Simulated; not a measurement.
# Na3BeSb: a trial structure relaxed

Where does this trial cell of Na3BeSb go when cell and atoms are let free?

Computed with an electronic-structure code (DFT PBE, scalar-relativistic, plane waves, PAW, unless a step's input says otherwise).

### 1 Starting point

The structure is cubic, space group Pm-3m (No. 221). The conventional cell has a = 4.461 Å, b = 4.461 Å, c = 4.461 Å, α = 90.00°, β = 90.00°, γ = 90.00°. Na (site symmetry 4/mmm) has 2 Be at 2.23 Å as nearest neighbours. Be (site symmetry m-3m) is surrounded by 6 Na at 2.23 Å. Sb (site symmetry m-3m) is surrounded by 12 Na at 3.15 Å.

Structure file:

```
CELL_PARAMETERS angstrom
4.46130 0.00000 0.00000
0.00000 4.46130 0.00000
0.00000 0.00000 4.46130
ATOMIC_POSITIONS crystal
Na 0.00000 0.50000 0.50000
Na 0.50000 0.00000 0.50000
Na 0.50000 0.50000 0.00000
Be 0.50000 0.50000 0.50000
Sb 0.00000 0.00000 0.00000
```

A structure generator made this guess: species swapped into a database cell of SmBPd3 (Pm-3m, No. 221), with Sb on the Sm sites, Be on the B sites and Na on the Pd sites. Lengths come from tabulated atomic sizes and are only a guess.

### 2 The guess as it stands, on a coarse mesh

Contents of input.yaml:

```yaml
crystal:
  lattice:
    - [4.4612987, 0.0, 0.0]
    - [0.0, 4.4612987, 0.0]
    - [0.0, 0.0, 4.4612987]
  atoms:
    - { symbol: Na, position: [0.0, 0.5, 0.5] }
    - { symbol: Na, position: [0.5, 0.0, 0.5] }
    - { symbol: Na, position: [0.5, 0.5, 0.0] }
    - { symbol: Be, position: [0.5, 0.5, 0.5] }
    - { symbol: Sb, position: [0.0, 0.0, 0.0] }
basis:
  ecutwfc: 420
kpoints:
  mp_grid: { grid: [4, 4, 4] }
hamiltonian:
  xc: pbe
scf:
  occupations: { method: gaussian, width: 0.1 }
  lower_state_search: "off"
output:
  forces: true
  stress: true
  eigenvalues: true
```

Command:

```console
dft run input.yaml --threads 1 --pin off --max-ram 2048MiB --backend cpu --events-out ev --progress --plain --runs-dir out
```

The log of the run (excerpt; [...] marks lines left out):

```text
Warning: RAYON_NUM_THREADS=1 ignored (pool sized by the plan → 1); use --threads N
[...]
Pseudopotentials: kind: paw
Pseudopotential: Na, paw, valence charge 9, recommended cutoff 420 eV (normal), Na.paw
Pseudopotential: Be, paw, valence charge 2, recommended cutoff 420 eV (normal), Be.paw
Pseudopotential: Sb, paw, valence charge 15, recommended cutoff 420 eV (normal), Sb.paw
Functional definition: PBE
[...]
Crystal: 5 atoms, lattice volume = 88.794 Å³
Basis set: ecut = 420 eV, 1743 PW (Γ), exchange–correlation on 60×60×60 points (8 copies of the dense FFT grid, shifted against one another)
Bands: 27, of which v1, the nominal top of the filled ones, is band 22 counted from 1 (21 counted from 0)
Symmetry: 48 space group operations
[...]
SCF converged after 8 iterations
Free energy (F): -11031.546843 eV
[...]
E sigma→0 (E₀):  -11031.537013 eV
Entropy (-TS):   -0.019661 eV (-3.932 meV/atom)
Fermi energy:    7.263661 eV
[...]
--- Forces (eV/Å), atoms counted from 1 ---
  atom   1  Na     0.00000000    -0.00000000     0.00000000
  atom   2  Na     0.00000000    -0.00000000     0.00000000
  atom   3  Na     0.00000000     0.00000000    -0.00000000
  atom   4  Be     0.00000000     0.00000000     0.00000000
  atom   5  Sb    -0.00000000     0.00000000     0.00000000
[...]
--- Stress (GPa, compression-positive) ---
       20.962033       0.000000      -0.000000
        0.000000      20.962033       0.000000
        0.000000       0.000000      20.962033
  P = ⅓ Tr σ = 20.9620 GPa (209.620 kbar)
--- Band table (eV; the first three rows and the last of 10) ---
[...]
```

It took 3.7 s on 1 thread of Arm Neoverse N1, shared host; peak memory 0.32 GiB.

From the probe: pressure 21.0 GPa, largest force 0.00 eV/Å, gap on this mesh none (metal). A guess like this is first relaxed loosely on the coarse mesh.

### 3 A loose first relaxation

input.yaml: that of step 2 with these lines changed.

```diff
@@ -24 +24,6 @@
   eigenvalues: true
+relax:
+  adjacent_minimum: "off"
+  f_tol: 0.04
+  max_steps: 70
+  cell: { stress_tol: 0.4 }
```

Command:

```console
dft run input.yaml --threads 1 --pin off --max-ram 2048MiB --backend cpu --events-out ev --progress --plain --runs-dir out
```

The log of the run:

```text
Warning: RAYON_NUM_THREADS=1 ignored (pool sized by the plan → 1); use --threads N
Engine: dft, aarch64-unknown-linux-gnu
[... 5 set-up lines as earlier in the session ...]
  parameter kappa = 0.804
  parameter beta = 0.06672455060314922
  exchange = pbe_x(kappa = kappa, mu = beta*pi^2/3)
  correlation = pbe_c(beta = beta)
Crystal: 5 atoms, lattice volume = 88.794 Å³
Basis set: ecut = 420 eV, 1743 PW (Γ), exchange–correlation on 60×60×60 points (8 copies of the dense FFT grid, shifted against one another)
Bands: 27, of which v1, the nominal top of the filled ones, is band 22 counted from 1 (21 counted from 0)
[... 1 set-up line as earlier in the session ...]
Space group: Pm-3m (ITA 221), of the structure as read, at distance tolerance 4.5e-5 Å
k-points: 10 of 64
Non-local potential: Na, projectors of the file, l = 0: 3, l = 1: 2, l = 2: 1
Non-local potential: Be, projectors of the file, l = 0: 2, l = 1: 2, l = 2: 1
Non-local potential: Sb, projectors of the file, l = 0: 2, l = 1: 2, l = 2: 2, l = 3: 2
PAW form: soft (Blöchl's): semilocal exchange-correlation on the pseudo side does not see the compensation charge
PAW one-centre angular grid: Na, 110 points (default); XC on 64 Gauss nodes
PAW one-centre angular grid: Be, 110 points (default); XC on 64 Gauss nodes
PAW one-centre angular grid: Sb, 590 points (default); XC on 64 Gauss nodes
Initial density: superposition of atomic densities (neutral atoms: chi_scale 0, normalization atom), corrected by the library's trained network
Initial wavefunctions: pseudopotential atomic-orbital guess
Functional: x = pbe(κ = 0.804, μ = 0.2195149727645171), c = pbe(β = 0.06672455060314922)
SCF iter   1: F=—  HF=-11031.555895 eV  |F-HF|=—  |Δ(HF+E_count)|=         —  Δρ=4.82e-3  dr2=6.06e-2  ethr=1.77e-3  ⟨swp⟩=7.5  Hψ=1254  notcnv=0
preconditioner: auto → Resta (q_TF=auto, 2.427 Å⁻¹)  ε∞=4.8  [insulator: Δε(μ)=0.119 eV  Ē_g=6.388 eV  σ=0.100 eV  W_gap=0.60  n_scr=18 (ndim 8)  ℏωp=12.5 eV  f_vac=0.000  D(μ)=3.05/eV (n_scr^D=26)  ε∞_Penn≈4.8]
SCF iter   2: F=—  HF=-11031.550078 eV  |F-HF|=—  |Δ(HF+E_count)|=   5.82e-3  Δρ=3.50e-3  dr2=2.43e-2  ethr=1.38e-4  ⟨swp⟩=1.1  Hψ=351  notcnv=0  defer=1
preconditioner: auto → Kerker (q_TF=auto, 2.427 Å⁻¹)  [metal: Δε(μ)=0.018 eV  Ē_g=6.351 eV  σ=0.100 eV  W_gap=0.10  n_scr=18 (ndim 8)  ℏωp=12.5 eV  f_vac=0.000  D(μ)=4.29/eV (n_scr^D=32)]
SCF iter   3: F=—  HF=-11031.547525 eV  |F-HF|=—  |Δ(HF+E_count)|=   2.55e-3  Δρ=1.96e-3  dr2=4.80e-3  ethr=5.53e-5  ⟨swp⟩=1.4  Hψ=268  notcnv=0  defer=1
SCF iter   4: F=—  HF=-11031.546594 eV  |F-HF|=—  |Δ(HF+E_count)|=   9.31e-4  Δρ=6.18e-4  dr2=6.69e-4  ethr=1.09e-5  ⟨swp⟩=2.0  Hψ=306  notcnv=0  defer=1
SCF iter   5: F=—  HF=-11031.546498 eV  |F-HF|=—  |Δ(HF+E_count)|=   9.58e-5  Δρ=1.42e-4  dr2=1.86e-5  ethr=1.52e-6  ⟨swp⟩=3.0  Hψ=493  notcnv=0  defer=1
SCF iter   6: F=—  HF=-11031.546844 eV  |F-HF|=—  |Δ(HF+E_count)|=   3.46e-4  Δρ=7.57e-5  dr2=1.14e-5  ethr=4.22e-8  ⟨swp⟩=2.0  Hψ=441  notcnv=0  defer=1
SCF iter   7: F=—  HF=-11031.546843 eV  |F-HF|=—  |Δ(HF+E_count)|=   7.53e-7  Δρ=2.00e-5  dr2=2.76e-7  ethr=2.58e-8  ⟨swp⟩=2.1  Hψ=321  notcnv=0  defer=1
SCF iter   8: F=-11031.546843 eV  HF=-11031.546843 eV  |F-HF|=3.35e-9  |Δ(HF+E_count)|=   5.98e-8  Δρ=3.60e-6  dr2=1.02e-8  ethr=2.27e-10  ⟨swp⟩=7.4  Hψ=1158  notcnv=0
the search or the solves at the SCF's close seem to have found levels that the self-consistency loop had missed (the run counts 1). By its estimate they hold under 1e-12 electrons; where the run keeps them, the occupations were computed again with them
SCF 1 converged in 8 iterations: F = -11031.546843 eV  dr2 = 1.02e-8
relax step   1: F+E_penalty+E_count = -11031.54684330 eV  Δ(F+E_penalty+E_count) = +0.000e0 eV  max|allowed force component| = 2.843e-29 eV/Å  Δτ_max = 0.0000 Å  P = +20.962 GPa  Ω = 88.794 Å³  (8 SCF iters, dr2 threshold 1.00e-7 eV, accepted)
Crystal: 5 atoms, lattice volume = 102.071 Å³
Basis set: ecut = 420 eV, 1935 PW (Γ), exchange–correlation on 60×60×60 points (8 copies of the dense FFT grid, shifted against one another)
Initial density: handed on by an earlier stage of this run
Initial wavefunctions: those handed on with the density
iter 1 solved again at ethr=9.80e-4 eV; its pass at ethr=3.10e-3 eV (dr2=4.31e-1 eV) is discarded
SCF iter   1: F=—  HF=-11032.929263 eV  |F-HF|=—  |Δ(HF+E_count)|=         —  Δρ=1.01e-2  dr2=4.39e-1  ethr=9.80e-4  ⟨swp⟩=1.0  Hψ=1571  notcnv=0
preconditioner: auto → Resta (q_TF=auto, 2.371 Å⁻¹)  ε∞=4.6  [insulator: Δε(μ)=0.171 eV  Ē_g=6.094 eV  σ=0.100 eV  W_gap=0.74  n_scr=26 (ndim 8)  ℏωp=11.6 eV  f_vac=0.000  D(μ)=1.01/eV (n_scr^D=0)  ε∞_Penn≈4.6]
SCF iter   2: F=—  HF=-11032.846392 eV  |F-HF|=—  |Δ(HF+E_count)|=   8.29e-2  Δρ=2.42e-3  dr2=9.26e-3  ethr=9.80e-4  ⟨swp⟩=2.2  Hψ=353  notcnv=0
preconditioner: auto → Kerker (q_TF=auto, 2.371 Å⁻¹)  [metal: Δε(μ)=0.066 eV  Ē_g=5.967 eV  σ=0.100 eV  W_gap=0.35  n_scr=26 (ndim 8)  ℏωp=11.6 eV  f_vac=0.000  D(μ)=4.21/eV (n_scr^D=32)]
SCF iter   3: F=—  HF=-11032.846311 eV  |F-HF|=—  |Δ(HF+E_count)|=   8.10e-5  Δρ=1.38e-3  dr2=2.20e-3  ethr=2.10e-5  ⟨swp⟩=1.4  Hψ=354  notcnv=0
SCF iter   4: F=—  HF=-11032.846902 eV  |F-HF|=—  |Δ(HF+E_count)|=   5.91e-4  Δρ=9.68e-4  dr2=3.98e-3  ethr=5.01e-6  ⟨swp⟩=2.0  Hψ=302  notcnv=0
SCF iter   5: F=—  HF=-11032.846503 eV  |F-HF|=—  |Δ(HF+E_count)|=   3.99e-4  Δρ=2.14e-4  dr2=9.06e-5  ethr=5.01e-6  ⟨swp⟩=1.9  Hψ=286  notcnv=0
SCF iter   6: F=—  HF=-11032.847575 eV  |F-HF|=—  |Δ(HF+E_count)|=   1.07e-3  Δρ=2.40e-4  dr2=2.45e-4  ethr=2.06e-7  ⟨swp⟩=2.1  Hψ=337  notcnv=0
SCF iter   7: F=—  HF=-11032.847547 eV  |F-HF|=—  |Δ(HF+E_count)|=   2.71e-5  Δρ=7.78e-5  dr2=2.54e-5  ethr=2.06e-7  ⟨swp⟩=1.8  Hψ=273  notcnv=0
SCF iter   8: F=—  HF=-11032.847544 eV  |F-HF|=—  |Δ(HF+E_count)|=   3.03e-6  Δρ=1.79e-5  dr2=1.32e-6  ethr=5.78e-8  ⟨swp⟩=1.0  Hψ=265  notcnv=0
SCF iter   9: F=—  HF=-11032.847544 eV  |F-HF|=—  |Δ(HF+E_count)|=   3.80e-8  Δρ=1.35e-5  dr2=8.45e-7  ethr=1.14e-9  ⟨swp⟩=5.9  Hψ=887  notcnv=0
SCF iter  10: F=-11032.847544 eV  HF=-11032.847544 eV  |F-HF|=2.72e-9  |Δ(HF+E_count)|=   9.64e-8  Δρ=1.01e-6  dr2=3.58e-9  ethr=1.14e-9  ⟨swp⟩=2.9  Hψ=763  notcnv=0
SCF 2 converged in 10 iterations: F = -11032.847544 eV  dr2 = 3.58e-9
relax step   2: F+E_penalty+E_count = -11032.84754425 eV  Δ(F+E_penalty+E_count) = -1.301e0 eV  max|allowed force component| = 1.711e-29 eV/Å  Δτ_max = 0.0000 Å  P = +11.407 GPa  Ω = 102.071 Å³  energy of the carried Pulay correction = -1.423e-3 eV  (10 SCF iters, dr2 threshold 5.00e-7 eV, accepted)
Crystal: 5 atoms, lattice volume = 116.995 Å³
Basis set: ecut = 420 eV, 2301 PW (Γ), exchange–correlation on 60×60×60 points (8 copies of the dense FFT grid, shifted against one another)
iter 1 solved again at ethr=9.89e-4 eV; its pass at ethr=3.10e-3 eV (dr2=4.35e-1 eV) is discarded
SCF iter   1: F=—  HF=-11033.666270 eV  |F-HF|=—  |Δ(HF+E_count)|=         —  Δρ=9.08e-3  dr2=4.46e-1  ethr=9.89e-4  ⟨swp⟩=1.0  Hψ=1460  notcnv=0
preconditioner: auto → Resta (q_TF=auto, 2.318 Å⁻¹)  ε∞=4.6  [insulator: Δε(μ)=0.110 eV  Ē_g=5.738 eV  σ=0.100 eV  W_gap=0.53  n_scr=26 (ndim 8)  ℏωp=10.9 eV  f_vac=0.000  D(μ)=1.98/eV (n_scr^D=6)  ε∞_Penn≈4.6]
SCF iter   2: F=—  HF=-11033.588852 eV  |F-HF|=—  |Δ(HF+E_count)|=   7.74e-2  Δρ=1.99e-3  dr2=7.97e-3  ethr=9.89e-4  ⟨swp⟩=2.2  Hψ=350  notcnv=0
preconditioner: auto → Kerker (q_TF=auto, 2.318 Å⁻¹)  [metal: Δε(μ)=0.086 eV  Ē_g=5.610 eV  σ=0.100 eV  W_gap=0.43  n_scr=26 (ndim 8)  ℏωp=10.9 eV  f_vac=0.000  D(μ)=3.55/eV (n_scr^D=26)]
SCF iter   3: F=—  HF=-11033.588789 eV  |F-HF|=—  |Δ(HF+E_count)|=   6.34e-5  Δρ=1.04e-3  dr2=1.44e-3  ethr=1.81e-5  ⟨swp⟩=1.3  Hψ=353  notcnv=0
SCF iter   4: F=—  HF=-11033.589202 eV  |F-HF|=—  |Δ(HF+E_count)|=   4.13e-4  Δρ=6.62e-4  dr2=2.21e-3  ethr=3.27e-6  ⟨swp⟩=2.0  Hψ=302  notcnv=0
SCF iter   5: F=—  HF=-11033.588992 eV  |F-HF|=—  |Δ(HF+E_count)|=   2.10e-4  Δρ=1.89e-4  dr2=7.74e-5  ethr=3.27e-6  ⟨swp⟩=1.9  Hψ=288  notcnv=0
SCF iter   6: F=—  HF=-11033.590192 eV  |F-HF|=—  |Δ(HF+E_count)|=   1.20e-3  Δρ=1.94e-4  dr2=2.03e-4  ethr=1.76e-7  ⟨swp⟩=3.0  Hψ=436  notcnv=0
SCF iter   7: F=—  HF=-11033.590170 eV  |F-HF|=—  |Δ(HF+E_count)|=   2.20e-5  Δρ=7.30e-5  dr2=2.84e-5  ethr=1.76e-7  ⟨swp⟩=1.6  Hψ=271  notcnv=0
SCF iter   8: F=—  HF=-11033.590167 eV  |F-HF|=—  |Δ(HF+E_count)|=   3.12e-6  Δρ=2.51e-5  dr2=3.54e-6  ethr=6.45e-8  ⟨swp⟩=1.1  Hψ=266  notcnv=0
SCF iter   9: F=—  HF=-11033.590167 eV  |F-HF|=—  |Δ(HF+E_count)|=   3.16e-7  Δρ=1.06e-5  dr2=6.70e-7  ethr=8.03e-9  ⟨swp⟩=1.1  Hψ=266  notcnv=0
SCF iter  10: F=-11033.590167 eV  HF=-11033.590167 eV  |F-HF|=2.11e-9  |Δ(HF+E_count)|=   7.44e-8  Δρ=8.88e-7  dr2=3.24e-9  ethr=1.14e-9  ⟨swp⟩=5.6  Hψ=788  notcnv=0
SCF 3 converged in 10 iterations: F = -11033.590167 eV  dr2 = 3.24e-9
relax step   3: F+E_penalty+E_count = -11033.59016670 eV  Δ(F+E_penalty+E_count) = -7.426e-1 eV  max|allowed force component| = 8.553e-30 eV/Å  Δτ_max = 0.0000 Å  P = +5.073 GPa  Ω = 116.995 Å³  energy of the carried Pulay correction = -2.806e-3 eV  (10 SCF iters, dr2 threshold 5.00e-7 eV, accepted)
[... 15 lines left out ...]
relax step   4: F+E_penalty+E_count = -11033.85655409 eV  Δ(F+E_penalty+E_count) = -2.664e-1 eV  max|allowed force component| = 2.160e-29 eV/Å  Δτ_max = 0.0000 Å  P = +0.691 GPa  Ω = 132.452 Å³  energy of the carried Pulay correction = -4.045e-3 eV  (9 SCF iters, dr2 threshold 5.00e-7 eV, accepted)
[... 11 lines left out ...]
relax step   5: F+E_penalty+E_count = -11033.86235961 eV  Δ(F+E_penalty+E_count) = -5.806e-3 eV  max|allowed force component| = 1.228e-28 eV/Å  Δτ_max = 0.0000 Å  P = -0.003 GPa  Ω = 135.267 Å³  energy of the carried Pulay correction = -4.253e-3 eV  (6 SCF iters, dr2 threshold 5.00e-7 eV, accepted)
[... 13 lines left out ...]
relax step   6: F+E_penalty+E_count = -11033.95713713 eV  Δ(F+E_penalty+E_count) = -9.478e-2 eV  max|allowed force component| = 5.256e-29 eV/Å  Δτ_max = 0.0000 Å  P = +1.317 GPa  Ω = 135.267 Å³  stress off target by 1.32e0 GPa  SCF on the basis re-selected at this cell (its energy is not comparable with the rows above)  (7 SCF iters)
[... 15 lines left out ...]
relax step   7: F+E_penalty+E_count = -11033.98840650 eV  Δ(F+E_penalty+E_count) = -3.127e-2 eV  max|allowed force component| = 1.137e-29 eV/Å  Δτ_max = 0.0000 Å  P = +0.545 GPa  Ω = 140.798 Å³  energy of the carried Pulay correction = -4.447e-4 eV  (8 SCF iters, dr2 threshold 5.00e-7 eV, accepted)
[... 13 lines left out ...]
relax step   8: F+E_penalty+E_count = -11033.99560443 eV  Δ(F+E_penalty+E_count) = -7.198e-3 eV  max|allowed force component| = 1.486e-29 eV/Å  Δτ_max = 0.0000 Å  P = +0.043 GPa  Ω = 145.089 Å³  energy of the carried Pulay correction = -9.496e-4 eV  (7 SCF iters, dr2 threshold 5.00e-7 eV, accepted)
iter 1 solved again at ethr=2.47e-5 eV; its pass at ethr=3.10e-3 eV (dr2=1.09e-2 eV) is discarded
SCF iter   1: F=—  HF=-11033.988926 eV  |F-HF|=—  |Δ(HF+E_count)|=         —  Δρ=5.02e-4  dr2=9.35e-6  ethr=2.47e-5  ⟨swp⟩=1.6  Hψ=1557  notcnv=0
eigensolver tolerance schedule: the retry pair's looser diagonalisation over-reported the residual by 1163.09 of it (diagonalisation noise at an unbounded share of the residual, at the tolerance the schedule requests for it); recorded, not acted on — ethr = c·dr2/N_el stays at c = 1.0e-1
preconditioner: auto → Resta (q_TF=auto, 2.236 Å⁻¹)  ε∞=4.7  [insulator: Δε(μ)=0.115 eV  Ē_g=5.087 eV  σ=0.100 eV  W_gap=0.55  n_scr=26 (ndim 8)  ℏωp=9.7 eV  f_vac=0.000  D(μ)=3.17/eV (n_scr^D=18)  ε∞_Penn≈4.7]
SCF iter   2: F=—  HF=-11033.994460 eV  |F-HF|=—  |Δ(HF+E_count)|=   5.53e-3  Δρ=2.54e-4  dr2=5.02e-6  ethr=2.13e-8  ⟨swp⟩=3.0  Hψ=528  notcnv=0
SCF iter   3: F=—  HF=-11033.995901 eV  |F-HF|=—  |Δ(HF+E_count)|=   1.44e-3  Δρ=9.46e-5  dr2=2.82e-6  ethr=1.14e-8  ⟨swp⟩=2.1  Hψ=408  notcnv=0
SCF iter   4: F=—  HF=-11033.996118 eV  |F-HF|=—  |Δ(HF+E_count)|=   2.16e-4  Δρ=1.41e-5  dr2=1.87e-7  ethr=6.41e-9  ⟨swp⟩=2.9  Hψ=414  notcnv=0
SCF iter   5: F=—  HF=-11033.996121 eV  |F-HF|=—  |Δ(HF+E_count)|=   3.83e-6  Δρ=2.56e-6  dr2=1.35e-8  ethr=4.25e-10  ⟨swp⟩=2.9  Hψ=416  notcnv=0
SCF iter   6: F=-11033.996122 eV  HF=-11033.996122 eV  |F-HF|=1.26e-9  |Δ(HF+E_count)|=   4.91e-8  Δρ=8.06e-7  dr2=1.27e-9  ethr=7.27e-12  ⟨swp⟩=5.1  Hψ=919  notcnv=0
SCF 9 converged in 6 iterations: F = -11033.996122 eV  dr2 = 1.27e-9
relax step   9: F+E_penalty+E_count = -11033.99612150 eV  Δ(F+E_penalty+E_count) = -5.171e-4 eV  max|allowed force component| = 1.158e-29 eV/Å  Δτ_max = 0.0000 Å  P = +0.029 GPa  Ω = 145.089 Å³  stress off target by 2.87e-2 GPa  SCF on the basis re-selected at this cell (its energy is not comparable with the rows above)  (6 SCF iters)
basis re-selected at this cell: Δ(F+E_penalty+E_count) = -5.171e-4 eV, ΔP = -0.014 GPa vs the last step (what re-selecting the basis moved, of the pressure what is left beyond the Pulay correction that the steps carried, after the strain that the cell walked since its last selection, with what the two solves' SCF thresholds leave and, on support functions, any second-order correction that the steps lacked; it is no measure of the basis error at this ecutwfc). This SCF's stress stands 2.87e-2 GPa from its target on what of the cell is left free (relax.cell.stress_tol is 4.00e-1 GPa) and its largest allowed force component is 1.16e-29 eV/Å (relax.f_tol is 4.00e-2 eV/Å): within both
SCF converged after 6 iterations
Free energy (F): -11033.996122 eV
Harris-Foulkes:  -11033.996122 eV  (|F-HF|=1.26e-9)
Internal energy: -11033.980225 eV  (E = F + TS)
E sigma→0 (E₀):  -11033.988173 eV
Entropy (-TS):   -0.015897 eV (-3.179 meV/atom)
Fermi energy:    3.132132 eV
--- Per-component energies (eV) ---
  E_band       = -919.467195
  E_kinetic    = 580.677094
  E_local      = -6031.756766  (includes V_loc(G=0)·N_el)
  E_nonlocal   = 714.429030
  E_hartree    = 2346.518936
  E_xc         = -269.947872
  E_vxc        = -260.476324  (∫ρ·V_xc dr)
  E_paw        = -5424.414806  (= ΣΔE_a)
  E_vpaw       = -615.379356  (= ΣTr[D̂ρ^β])
  E_aug_tail   = -0.000073  (compensation charges beyond the density's cutoff)
  E_ewald      = -2949.485768
  E_smearing   = -0.015897  (= −TS)
  E_closure    = -0.000000  (closes the sum)
  Σ components = -11033.996122   (vs F -11033.996122, Δ=0.00e0)
--- Forces (eV/Å), atoms counted from 1 ---
  atom   1  Na    -0.00000000    -0.00000000    -0.00000000
  atom   2  Na    -0.00000000     0.00000000    -0.00000000
  atom   3  Na     0.00000000     0.00000000    -0.00000000
  atom   4  Be    -0.00000000    -0.00000000    -0.00000000
  atom   5  Sb     0.00000000     0.00000000     0.00000000
  max |Σ_I F_I| component: 7.99e-30 eV/Å
--- Stress (GPa, compression-positive) ---
        0.028698      -0.000000      -0.000000
       -0.000000       0.028698      -0.000000
       -0.000000      -0.000000       0.028698
  P = ⅓ Tr σ = 0.0287 GPa (0.287 kbar)
--- Band table (eV; the first three rows and the last of 10) ---
  k-point 0: bands = ["-49.0938", "-49.0917", "-49.0917", "-24.9378", "-24.9378", "-24.9375", "-24.9375", "-24.9375", "-21.0685", "-21.0685", "-21.0685", "-20.9930", "-20.9930", "-20.9930", "-20.9914", "-20.9914", "-20.9914", "-4.9827", "-0.3704", "2.4222", "2.4222", "2.4222", "4.8137", "4.8137", "4.8137", "6.0611", "6.0611"]
  k-point 1: bands = ["-49.0936", "-49.0920", "-49.0917", "-24.9378", "-24.9377", "-24.9375", "-24.9375", "-24.9375", "-21.0678", "-21.0678", "-21.0671", "-20.9946", "-20.9932", "-20.9932", "-20.9918", "-20.9918", "-20.9915", "-4.9043", "-0.5172", "2.2488", "2.6371", "2.6371", "3.8534", "4.4092", "4.4092", "6.3678", "7.2821"]
  k-point 2: bands = ["-49.0931", "-49.0924", "-49.0917", "-24.9378", "-24.9376", "-24.9376", "-24.9376", "-24.9375", "-21.0671", "-21.0671", "-21.0657", "-20.9962", "-20.9935", "-20.9935", "-20.9921", "-20.9921", "-20.9916", "-4.8194", "-0.7065", "2.6515", "2.7502", "3.0006", "3.0006", "3.8637", "3.8637", "6.9152", "8.2016"]
  k-point 9: bands = ["-49.0924", "-49.0924", "-49.0924", "-24.9376", "-24.9376", "-24.9376", "-24.9375", "-24.9375", "-21.0938", "-21.0515", "-21.0515", "-21.0050", "-21.0050", "-21.0050", "-20.9826", "-20.9826", "-20.9826", "-4.6093", "0.3614", "1.9312", "1.9312", "1.9312", "2.7642", "2.7642", "2.7642", "9.2092", "9.2092"]
--- Relaxed structure (7 steps of the walk, 7 accepted, 2 SCFs on fresh bases) ---
  F+E_penalty+E_count = -11033.99612150 eV   max|allowed force component| = 1.158e-29 eV/Å   (the final SCF, on the basis selected at the relaxed cell)
  cell:  # Å, volume = 145.0889 Å³
    - [5.254661189302041, 2.1024735226227324e-33, 4.6222318665293654e-33]
    - [2.1024735226227324e-33, 5.254661189302042, 2.5679065925163143e-34]
    - [5.1358131850326285e-33, 2.5679065925163143e-34, 5.254661189302041]
  atoms:
    - { symbol: Na, position: [1.1242113340086496e-35, 0.5, 0.5] }
    - { symbol: Na, position: [0.5, -4.316971523548794e-36, 0.5] }
    - { symbol: Na, position: [0.5, 0.5, 3.822318538852026e-37] }
    - { symbol: Be, position: [0.5, 0.5, 0.5] }
    - { symbol: Sb, position: [-6.295583471704743e-36, 2.0910330809953333e-36, 1.5738958678728948e-37] }
```

Wall time 37 s (1 thread of Arm Neoverse N1, shared host); peak memory 0.38 GiB.

Step by step:

| step | energy from step 1 (eV/cell) | largest force component (eV/Å) | pressure (GPa) | volume (Å³) |
| --- | --- | --- | --- | --- |
| 1 | 0.0000 | 0.0000 | 20.96 | 88.79 |
| 2 | -1.3007 | 0.0000 | 11.41 | 102.07 |
| 3 | -2.0433 | 0.0000 | 5.07 | 117.00 |
| 4 | -2.3097 | 0.0000 | 0.69 | 132.45 |
| 5 | -2.3155 | 0.0000 | 0.00 | 135.27 |
| 6 | -2.4103 | 0.0000 | 1.32 | 135.27 |
| 7 | -2.4416 | 0.0000 | 0.55 | 140.80 |
| 8 | -2.4488 | 0.0000 | 0.04 | 145.09 |
| 9 | -2.4493 | 0.0000 | 0.03 | 145.09 |

Step 1 is the start. Steps 6, 9 each repeat the geometry before them on a plane-wave basis chosen anew, so the energy can jump there without any move.

|  | before | after | change |
| --- | --- | --- | --- |
| a (Å) | 4.461 | 5.255 | +17.8 % |
| b (Å) | 4.461 | 5.255 | +17.8 % |
| c (Å) | 4.461 | 5.255 | +17.8 % |
| volume (Å³/atom) | 17.76 | 29.02 | +63.4 % |
| shortest distance (Å) | 2.231 | 2.627 | +17.8 % |
| space group (0.01 Å) | Pm-3m | Pm-3m | same |

Forces and stress were held to the start's 48 operations: a distortion of lower symmetry was not tested.

(Part 1 of 2 ends here.)
